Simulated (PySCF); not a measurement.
# C₅H₅B: core binding energies at several levels of theory

Aim: compute the core binding energies of C₅H₅B (`C#CBC#CC`) at several levels, and see how far they spread and what each costs.

Computed with PySCF 2.14.0, with density-fitted response routines of our own, on a single molecule in the gas phase. Atoms count from 0, in the outputs and in this text.

## Step 1: The starting structure

11 atoms, charge 0, multiplicity 1; geometry from: GFN2-xTB. The atoms were then displaced at random by about 0.01 Å, so the start is not that level's minimum.

Bonds of the start (Å): C0–C1 1.24, C1–B2 1.52, B2–C3 1.45, C3–C4 1.25, C4–C5 1.44, C0–H6 1.03, B2–H7 1.19, C5–H8 1.07, C5–H9 1.09, C5–H10 1.10.

## Step 2: Geometry optimisation at PBE0-D3(BJ)/def2-SVP

The job: settings as JSON, then the geometry in Å.

```
{"job": {"xc": "PBE0", "basis": "def2-SVP", "d3": "d3bj", "grid": 1, "shake": 0.01, "kind": "geom"}, "charge": 0, "multiplicity": 1}
C      3.380840    -0.653490     0.320720
C      2.429850     0.125740     0.162590
B      1.261440     1.078370    -0.033080
C     -0.079450     0.533930    -0.069970
C     -1.240300     0.082500    -0.111300
C     -2.586900    -0.427560    -0.147620
H      4.180230    -1.288100     0.449610
H      1.493360     2.237750    -0.140780
H     -2.760850    -0.894080    -1.095300
H     -3.311850     0.365880     0.007800
H     -2.728270    -1.186770     0.641660
```

Started as:

```
OMP_NUM_THREADS=1 python probes_run.py task.json out
```

This one command runs all jobs of the session in turn.

Output:

```text
step   0  E = -217.83022260  max force = 0.077947
step   1  E = -217.83721899  max force = 0.010322
step   2  E = -217.83737845  max force = 0.002072
step   3  E = -217.83739548  max force = 0.000969
step   4  E = -217.83740192  max force = 0.000538
step   5  E = -217.83740336  max force = 0.000245
optimisation converged
```

Wall time 21 s (1 thread of Arm Neoverse V1, shared host); peak memory 0.43 GiB.

Relaxation path:

| step | energy from step 0 (eV) | largest force component (eV/Å) |
| --- | --- | --- |
| 0 | 0.0000 | 4.0082 |
| 1 | -0.1904 | 0.5308 |
| 2 | -0.1947 | 0.1065 |
| 3 | -0.1952 | 0.0498 |
| 4 | -0.1954 | 0.0277 |
| 5 | -0.1954 | 0.0126 |

Close pairs (by a distance rule), those that changed most:

| bond | before (Å) | after (Å) | change (Å) |
| --- | --- | --- | --- |
| B2–C3 | 1.448 | 1.508 | +0.060 |
| C0–H6 | 1.029 | 1.075 | +0.047 |
| C5–H8 | 1.071 | 1.102 | +0.032 |
| C3–C4 | 1.246 | 1.223 | -0.023 |
| B2–H7 | 1.187 | 1.210 | +0.023 |
| C0–C1 | 1.240 | 1.220 | -0.020 |
| C5–H9 | 1.086 | 1.101 | +0.015 |
| C4–C5 | 1.440 | 1.448 | +0.008 |

The end geometry stands in the next job.

| at the end point | value |
| --- | --- |
| point group (found at 0.08 Å tolerance) | C1 |
| rotational constants (GHz, main isotopes) | 16.113, 1.346, 1.252 |
| dipole moment (D) | 1.96 |

## Step 3: Core-electron binding energies: SCAN, X2C

The job: settings as JSON, then the geometry in Å.

```
{"job": {"kind": "xps"}, "charge": 0, "multiplicity": 1}
C      3.463502    -0.607758     0.317257
C      2.486541     0.106695     0.166373
B      1.291068     1.024002    -0.023488
C     -0.118893     0.491083    -0.062828
C     -1.270512     0.081268    -0.096277
C     -2.630050    -0.415044    -0.140007
H      4.321284    -1.242728     0.450301
H      1.484217     2.212387    -0.145134
H     -2.825568    -0.890969    -1.114596
H     -3.365734     0.392666    -0.004346
H     -2.797630    -1.177353     0.637022
```

Level: delta-SCF UKS SCAN, pcX-2 on the ionised atom, pcseg-1 elsewhere, spin-free X2C.

Output:

```text
ground state, core basis on atom 0 (C), 140 functions
  cycle   1  E = -218.13019886  |g| = 5.20e-01
  cycle   2  E = -218.02571338  |g| = 7.69e-01
  cycle   3  E = -218.16043145  |g| = 4.07e-01
  cycle   4  E = -218.20675424  |g| = 3.40e-02
  cycle   5  E = -218.20707082  |g| = 1.41e-02
  cycle   6  E = -218.20711271  |g| = 8.98e-03
  cycle   7  E = -218.20712959  |g| = 4.38e-03
  cycle   8  E = -218.20713441  |g| = 9.10e-04
  cycle   9  E = -218.20713343  |g| = 2.01e-04
  E(ground) = -218.21600216 Eh
hole in C 1s of atom 0
  cycle   1  E = -206.94845102  |g| = 1.50e+00
  cycle   2  E = -202.32701660  |g| = 2.57e+00
  cycle   3  E = -204.57641342  |g| = 1.91e+00
  cycle   4  E = -207.46624931  |g| = 3.38e-01
  cycle   5  E = -207.38987091  |g| = 5.48e-01
  cycle   6  E = -207.52869753  |g| = 1.05e-01
  cycle   7  E = -207.53353917  |g| = 6.77e-02
  cycle   8  E = -207.53598710  |g| = 3.73e-02
  cycle   9  E = -207.53683502  |g| = 1.13e-02
  cycle  10  E = -207.53713335  |g| = 6.97e-03
  cycle  11  E = -207.53725298  |g| = 4.77e-03
  cycle  12  E = -207.53728897  |g| = 1.99e-03
  cycle  13  E = -207.53729513  |g| = 8.42e-04
  cycle  14  E = -207.53729656  |g| = 4.05e-04
  E(ion) = -207.54526949 Eh   <S^2> = 0.8669   hole on atom = 1.000   binding energy = 290.365 eV
ground state, core basis on atom 1 (C), 140 functions
  cycle   1  E = -218.20705689  |g| = 6.55e-02
  cycle   2  E = -218.20472954  |g| = 9.87e-02
  cycle   3  E = -218.20666869  |g| = 4.99e-02
  cycle   4  E = -218.20727688  |g| = 1.81e-02
  cycle   5  E = -218.20737040  |g| = 3.27e-03
  cycle   6  E = -218.20737513  |g| = 4.60e-04
  E(ground) = -218.21643053 Eh
hole in C 1s of atom 1
  cycle   1  E = -206.96743565  |g| = 1.50e+00
  cycle   2  E = -202.77376353  |g| = 2.58e+00
  cycle   3  E = -205.87342678  |g| = 1.54e+00
  cycle   4  E = -207.49978094  |g| = 2.28e-01
  cycle   5  E = -207.51092689  |g| = 2.11e-01
  cycle   6  E = -207.53904606  |g| = 4.83e-02
  cycle   7  E = -207.53969937  |g| = 4.96e-02
  cycle   8  E = -207.54098522  |g| = 1.66e-02
  cycle   9  E = -207.54123521  |g| = 1.46e-02
  cycle  10  E = -207.54151833  |g| = 8.18e-03
  cycle  11  E = -207.54168646  |g| = 5.42e-03
  cycle  12  E = -207.54173178  |g| = 1.93e-03
  cycle  13  E = -207.54173862  |g| = 9.69e-04
  cycle  14  E = -207.54174051  |g| = 4.38e-04
  E(ion) = -207.54933780 Eh   <S^2> = 0.8821   hole on atom = 1.000   binding energy = 290.266 eV
ground state, core basis on atom 2 (B), 140 functions
  cycle   1  E = -218.19549661  |g| = 5.40e-02
  cycle   2  E = -218.19321665  |g| = 9.45e-02
  cycle   3  E = -218.19534653  |g| = 4.07e-02
  cycle   4  E = -218.19577493  |g| = 1.09e-02
  cycle   5  E = -218.19580380  |g| = 3.93e-03
  cycle   6  E = -218.19580651  |g| = 8.60e-04
  cycle   7  E = -218.19580703  |g| = 1.37e-04
  E(ground) = -218.20548964 Eh
hole in B 1s of atom 2
  cycle   1  E = -210.56784421  |g| = 1.17e+00
  cycle   2  E = -208.98319709  |g| = 1.93e+00
  cycle   3  E = -210.64900186  |g| = 7.46e-01
  cycle   4  E = -210.87815973  |g| = 4.55e-01
  cycle   5  E = -210.97638086  |g| = 1.71e-01
  cycle   6  E = -210.98715184  |g| = 9.87e-02
  cycle   7  E = -210.99290647  |g| = 5.48e-02
  cycle   8  E = -210.99537417  |g| = 2.00e-02
  cycle   9  E = -210.99567326  |g| = 1.30e-02
  cycle  10  E = -210.99587458  |g| = 8.49e-03
  cycle  11  E = -210.99598788  |g| = 4.55e-03
  cycle  12  E = -210.99603351  |g| = 3.08e-03
  cycle  13  E = -210.99604895  |g| = 1.58e-03
  cycle  14  E = -210.99605482  |g| = 8.83e-04
  cycle  15  E = -210.99606019  |g| = 6.19e-04
  cycle  16  E = -210.99606302  |g| = 3.35e-04
  E(ion) = -211.00645629 Eh   <S^2> = 0.9150   hole on atom = 1.000   binding energy = 195.896 eV
ground state, core basis on atom 3 (C), 140 functions
  cycle   1  E = -218.20723000  |g| = 6.02e-02
  cycle   2  E = -218.20605880  |g| = 6.93e-02
  cycle   3  E = -218.20633759  |g| = 6.15e-02
  cycle   4  E = -218.20735169  |g| = 1.17e-02
  cycle   5  E = -218.20738611  |g| = 2.72e-03
  cycle   6  E = -218.20738845  |g| = 3.64e-04
  E(ground) = -218.21679137 Eh
hole in C 1s of atom 3
  cycle   1  E = -206.97554479  |g| = 1.51e+00
  cycle   2  E = -205.51149913  |g| = 2.13e+00
  cycle   3  E = -207.22730565  |g| = 7.73e-01
  cycle   4  E = -207.35643507  |g| = 5.82e-01
  cycle   5  E = -207.53094293  |g| = 2.21e-01
  cycle   6  E = -207.55599986  |g| = 6.77e-02
  cycle   7  E = -207.55798472  |g| = 3.70e-02
  cycle   8  E = -207.55882384  |g| = 1.36e-02
  cycle   9  E = -207.55905848  |g| = 6.76e-03
  cycle  10  E = -207.55917906  |g| = 4.90e-03
  cycle  11  E = -207.55922759  |g| = 2.34e-03
  cycle  12  E = -207.55923616  |g| = 8.24e-04
  cycle  13  E = -207.55923710  |g| = 3.99e-04
  E(ion) = -207.56672038 Eh   <S^2> = 0.8371   hole on atom = 1.000   binding energy = 289.803 eV
ground state, core basis on atom 4 (C), 140 functions
  cycle   1  E = -218.20730746  |g| = 6.38e-02
  cycle   2  E = -218.20567017  |g| = 8.43e-02
  cycle   3  E = -218.20666673  |g| = 5.66e-02
  cycle   4  E = -218.20747506  |g| = 1.62e-02
  cycle   5  E = -218.20754568  |g| = 5.07e-03
  cycle   6  E = -218.20755147  |g| = 5.53e-04
  cycle   7  E = -218.20755282  |g| = 1.88e-04
  E(ground) = -218.21716605 Eh
hole in C 1s of atom 4
  cycle   1  E = -206.94046312  |g| = 1.51e+00
  cycle   2  E = -201.78496946  |g| = 2.73e+00
  cycle   3  E = -202.64856082  |g| = 2.17e+00
  cycle   4  E = -207.44075567  |g| = 4.07e-01
  cycle   5  E = -207.22079291  |g| = 7.84e-01
  cycle   6  E = -207.52674543  |g| = 8.19e-02
  cycle   7  E = -207.52634255  |g| = 8.77e-02
  cycle   8  E = -207.53043739  |g| = 3.09e-02
  cycle   9  E = -207.53117483  |g| = 1.10e-02
  cycle  10  E = -207.53148685  |g| = 6.89e-03
  cycle  11  E = -207.53165584  |g| = 3.80e-03
  cycle  12  E = -207.53168964  |g| = 1.58e-03
  cycle  13  E = -207.53169435  |g| = 1.01e-03
  cycle  14  E = -207.53169658  |g| = 4.90e-04
  E(ion) = -207.53992884 Eh   <S^2> = 0.8806   hole on atom = 1.000   binding energy = 290.542 eV
ground state, core basis on atom 5 (C), 140 functions
  cycle   1  E = -218.20325668  |g| = 5.91e-02
  cycle   2  E = -218.20271090  |g| = 4.93e-02
  cycle   3  E = -218.20233221  |g| = 6.08e-02
  cycle   4  E = -218.20332950  |g| = 1.36e-02
  cycle   5  E = -218.20337073  |g| = 4.84e-03
  cycle   6  E = -218.20337812  |g| = 2.89e-04
  E(ground) = -218.21157565 Eh
hole in C 1s of atom 5
  cycle   1  E = -206.92157051  |g| = 1.50e+00
  cycle   2  E = -201.68416486  |g| = 3.05e+00
  cycle   3  E = -206.29494206  |g| = 1.18e+00
  cycle   4  E = -207.31470289  |g| = 5.52e-01
  cycle   5  E = -207.43119034  |g| = 2.73e-01
  cycle   6  E = -207.44582417  |g| = 2.32e-01
  cycle   7  E = -207.47366730  |g| = 1.02e-01
  cycle   8  E = -207.47855818  |g| = 4.00e-02
  cycle   9  E = -207.47940957  |g| = 8.75e-03
  cycle  10  E = -207.47946205  |g| = 3.35e-03
  cycle  11  E = -207.47947609  |g| = 1.95e-03
  cycle  12  E = -207.47948542  |g| = 1.24e-03
  cycle  13  E = -207.47949282  |g| = 8.42e-04
  cycle  14  E = -207.47949803  |g| = 4.81e-04
  E(ion) = -207.48713691 Eh   <S^2> = 0.7705   hole on atom = 1.000   binding energy = 291.827 eV
```

Run time: 32 s. Hardware: 1 thread of Arm Neoverse V1, shared host; peak memory 0.46 GiB.

Binding energies by hole, beside the orbital energy of the ground state; the difference holds orbital relaxation and, for a density functional, its self-interaction error:

| hole | stands for | environment | ΔSCF (eV) | −ε (eV) | ⟨S²⟩ |
| --- | --- | --- | --- | --- | --- |
| C1s on C0 | C0 | terminal alkyne carbon | 290.37 (doubtful) | 274.0 | 0.867 |
| C1s on C1 | C1 | alkyne carbon | 290.27 (doubtful) | 273.5 | 0.882 |
| B1s on B2 | B2 | boron bonded to 2 C, H | 195.90 (doubtful) | 180.6 | 0.915 |
| C1s on C3 | C3 | alkyne carbon | 289.80 | 273.3 | 0.837 |
| C1s on C4 | C4 | alkyne carbon | 290.54 (doubtful) | 274.2 | 0.881 |
| C1s on C5 | C5 | propargylic methyl carbon | 291.83 | 274.6 | 0.771 |

Doubtful: the ion did not converge, its hole moved, or its ⟨S²⟩ is well above 0.75.

## Step 4: Core-electron binding energies: B3LYP, X2C

Same as in step 3 but for these lines:

```diff
@@ -1,2 +1,2 @@
-{"job": {"kind": "xps"}, "charge": 0, "multiplicity": 1}
+{"job": {"kind": "xps", "xc": "B3LYP"}, "charge": 0, "multiplicity": 1}
 C      3.463502    -0.607758     0.317257
```

Level: delta-SCF UKS B3LYP, pcX-2 on the ionised atom, pcseg-1 elsewhere, spin-free X2C.

Output:

```text
ground state, core basis on atom 0 (C), 140 functions
  cycle   1  E = -218.29574686  |g| = 4.31e-01
  cycle   2  E = -218.24475109  |g| = 6.05e-01
  cycle   3  E = -218.33068007  |g| = 2.58e-01
  cycle   4  E = -218.34812504  |g| = 3.10e-02
  cycle   5  E = -218.34834828  |g| = 1.54e-02
  cycle   6  E = -218.34840365  |g| = 7.31e-03
  cycle   7  E = -218.34841810  |g| = 9.68e-04
  cycle   8  E = -218.34841845  |g| = 2.58e-04
  E(ground) = -218.34817786 Eh
hole in C 1s of atom 0
  cycle   1  E = -207.09240519  |g| = 1.51e+00
  cycle   2  E = -202.72954803  |g| = 2.61e+00
  cycle   3  E = -206.93971250  |g| = 1.04e+00
  cycle   4  E = -207.56857395  |g| = 4.48e-01
  cycle   5  E = -207.57092561  |g| = 4.38e-01
  cycle   6  E = -207.66014383  |g| = 1.27e-01
  cycle   7  E = -207.66874486  |g| = 2.62e-02
  cycle   8  E = -207.66916636  |g| = 1.18e-02
  cycle   9  E = -207.66927853  |g| = 5.55e-03
  cycle  10  E = -207.66931133  |g| = 2.39e-03
  cycle  11  E = -207.66932709  |g| = 1.34e-03
  cycle  12  E = -207.66933507  |g| = 3.70e-04
  E(ion) = -207.66916025 Eh   <S^2> = 0.7889   hole on atom = 1.000   binding energy = 290.591 eV
ground state, core basis on atom 1 (C), 140 functions
  cycle   1  E = -218.34841294  |g| = 4.49e-02
  cycle   2  E = -218.34798450  |g| = 4.52e-02
  cycle   3  E = -218.34816972  |g| = 3.59e-02
  cycle   4  E = -218.34849762  |g| = 6.94e-03
  cycle   5  E = -218.34850877  |g| = 1.77e-03
  cycle   6  E = -218.34851130  |g| = 1.31e-04
  E(ground) = -218.34828108 Eh
hole in C 1s of atom 1
  cycle   1  E = -207.11177583  |g| = 1.51e+00
  cycle   2  E = -204.08936826  |g| = 2.44e+00
  cycle   3  E = -207.20378324  |g| = 7.97e-01
  cycle   4  E = -207.54980198  |g| = 5.22e-01
  cycle   5  E = -207.64935266  |g| = 2.28e-01
  cycle   6  E = -207.67272664  |g| = 5.10e-02
  cycle   7  E = -207.67412735  |g| = 2.17e-02
  cycle   8  E = -207.67434682  |g| = 1.20e-02
  cycle   9  E = -207.67445670  |g| = 4.84e-03
  cycle  10  E = -207.67449644  |g| = 2.48e-03
  cycle  11  E = -207.67452367  |g| = 1.39e-03
  cycle  12  E = -207.67452743  |g| = 5.02e-04
  cycle  13  E = -207.67452810  |g| = 1.68e-04
  E(ion) = -207.67435301 Eh   <S^2> = 0.7882   hole on atom = 1.000   binding energy = 290.452 eV
ground state, core basis on atom 2 (B), 140 functions
  cycle   1  E = -218.33867285  |g| = 3.34e-02
  cycle   2  E = -218.33862534  |g| = 1.82e-02
  cycle   3  E = -218.33858170  |g| = 2.25e-02
  cycle   4  E = -218.33871142  |g| = 4.82e-03
  cycle   5  E = -218.33871563  |g| = 1.26e-03
  cycle   6  E = -218.33871805  |g| = 2.85e-04
  E(ground) = -218.33860171 Eh
hole in B 1s of atom 2
  cycle   1  E = -210.69512418  |g| = 1.17e+00
  cycle   2  E = -209.48032349  |g| = 1.78e+00
  cycle   3  E = -210.89301857  |g| = 6.26e-01
  cycle   4  E = -211.05359816  |g| = 3.69e-01
  cycle   5  E = -211.11859352  |g| = 1.15e-01
  cycle   6  E = -211.12468463  |g| = 3.81e-02
  cycle   7  E = -211.12536548  |g| = 2.29e-02
  cycle   8  E = -211.12575172  |g| = 6.52e-03
  cycle   9  E = -211.12579396  |g| = 4.03e-03
  cycle  10  E = -211.12582453  |g| = 1.85e-03
  cycle  11  E = -211.12584593  |g| = 1.08e-03
  cycle  12  E = -211.12585000  |g| = 4.89e-04
  E(ion) = -211.12573408 Eh   <S^2> = 0.7916   hole on atom = 1.000   binding energy = 196.272 eV
ground state, core basis on atom 3 (C), 140 functions
  cycle   1  E = -218.34842720  |g| = 4.43e-02
  cycle   2  E = -218.34821585  |g| = 3.39e-02
  cycle   3  E = -218.34816122  |g| = 3.69e-02
  cycle   4  E = -218.34849686  |g| = 7.46e-03
  cycle   5  E = -218.34851127  |g| = 1.50e-03
  cycle   6  E = -218.34851238  |g| = 3.23e-04
  E(ground) = -218.34852196 Eh
hole in C 1s of atom 3
  cycle   1  E = -207.12076355  |g| = 1.52e+00
  cycle   2  E = -206.05094186  |g| = 2.01e+00
  cycle   3  E = -207.46182909  |g| = 6.83e-01
  cycle   4  E = -207.59338559  |g| = 4.26e-01
  cycle   5  E = -207.68068899  |g| = 1.52e-01
  cycle   6  E = -207.69147550  |g| = 4.86e-02
  cycle   7  E = -207.69275563  |g| = 1.33e-02
  cycle   8  E = -207.69288082  |g| = 4.26e-03
  cycle   9  E = -207.69291791  |g| = 2.19e-03
  cycle  10  E = -207.69293511  |g| = 1.49e-03
  cycle  11  E = -207.69293833  |g| = 3.13e-04
  E(ion) = -207.69293166 Eh   <S^2> = 0.7791   hole on atom = 1.000   binding energy = 289.953 eV
ground state, core basis on atom 4 (C), 140 functions
  cycle   1  E = -218.34864228  |g| = 4.72e-02
  cycle   2  E = -218.34795716  |g| = 5.68e-02
  cycle   3  E = -218.34852294  |g| = 3.18e-02
  cycle   4  E = -218.34876749  |g| = 8.09e-03
  cycle   5  E = -218.34878574  |g| = 1.22e-03
  cycle   6  E = -218.34878604  |g| = 1.88e-04
  E(ground) = -218.34886292 Eh
hole in C 1s of atom 4
  cycle   1  E = -207.08620632  |g| = 1.52e+00
  cycle   2  E = -203.71188168  |g| = 2.51e+00
  cycle   3  E = -207.13017643  |g| = 8.72e-01
  cycle   4  E = -207.59629657  |g| = 3.60e-01
  cycle   5  E = -207.55730912  |g| = 4.50e-01
  cycle   6  E = -207.66147649  |g| = 7.77e-02
  cycle   7  E = -207.66427567  |g| = 2.41e-02
  cycle   8  E = -207.66463011  |g| = 9.31e-03
  cycle   9  E = -207.66473107  |g| = 4.64e-03
  cycle  10  E = -207.66477479  |g| = 2.44e-03
  cycle  11  E = -207.66479509  |g| = 1.03e-03
  cycle  12  E = -207.66479717  |g| = 3.46e-04
  E(ion) = -207.66482669 Eh   <S^2> = 0.7905   hole on atom = 1.000   binding energy = 290.727 eV
ground state, core basis on atom 5 (C), 140 functions
  cycle   1  E = -218.34435736  |g| = 4.24e-02
  cycle   2  E = -218.34433959  |g| = 1.60e-02
  cycle   3  E = -218.34432029  |g| = 1.78e-02
  cycle   4  E = -218.34438173  |g| = 8.20e-03
  cycle   5  E = -218.34439943  |g| = 2.97e-04
  E(ground) = -218.34426839 Eh
hole in C 1s of atom 5
  cycle   1  E = -207.06764622  |g| = 1.51e+00
  cycle   2  E = -205.94018881  |g| = 2.02e+00
  cycle   3  E = -207.35735093  |g| = 6.66e-01
  cycle   4  E = -207.47791273  |g| = 5.25e-01
  cycle   5  E = -207.60917759  |g| = 1.16e-01
  cycle   6  E = -207.61374107  |g| = 8.30e-02
  cycle   7  E = -207.61729663  |g| = 2.45e-02
  cycle   8  E = -207.61760909  |g| = 3.46e-03
  cycle   9  E = -207.61761895  |g| = 1.17e-03
  cycle  10  E = -207.61762101  |g| = 6.02e-04
  cycle  11  E = -207.61762161  |g| = 2.78e-04
  E(ion) = -207.61747093 Eh   <S^2> = 0.7593   hole on atom = 1.000   binding energy = 291.891 eV
```

It took 36 s on 1 thread of Arm Neoverse V1, shared host; peak memory 0.53 GiB.

Binding energies by hole, beside the orbital energy of the ground state; the difference holds orbital relaxation and, for a density functional, its self-interaction error:

| hole | stands for | environment | ΔSCF (eV) | −ε (eV) | ⟨S²⟩ |
| --- | --- | --- | --- | --- | --- |
| C1s on C0 | C0 | terminal alkyne carbon | 290.59 | 277.4 | 0.789 |
| C1s on C1 | C1 | alkyne carbon | 290.45 | 276.8 | 0.788 |
| B1s on B2 | B2 | boron bonded to 2 C, H | 196.27 | 184.3 | 0.792 |
| C1s on C3 | C3 | alkyne carbon | 289.95 | 276.6 | 0.779 |
| C1s on C4 | C4 | alkyne carbon | 290.73 | 277.5 | 0.790 |
| C1s on C5 | C5 | propargylic methyl carbon | 291.89 | 277.9 | 0.759 |

[end of part 1 of 4]
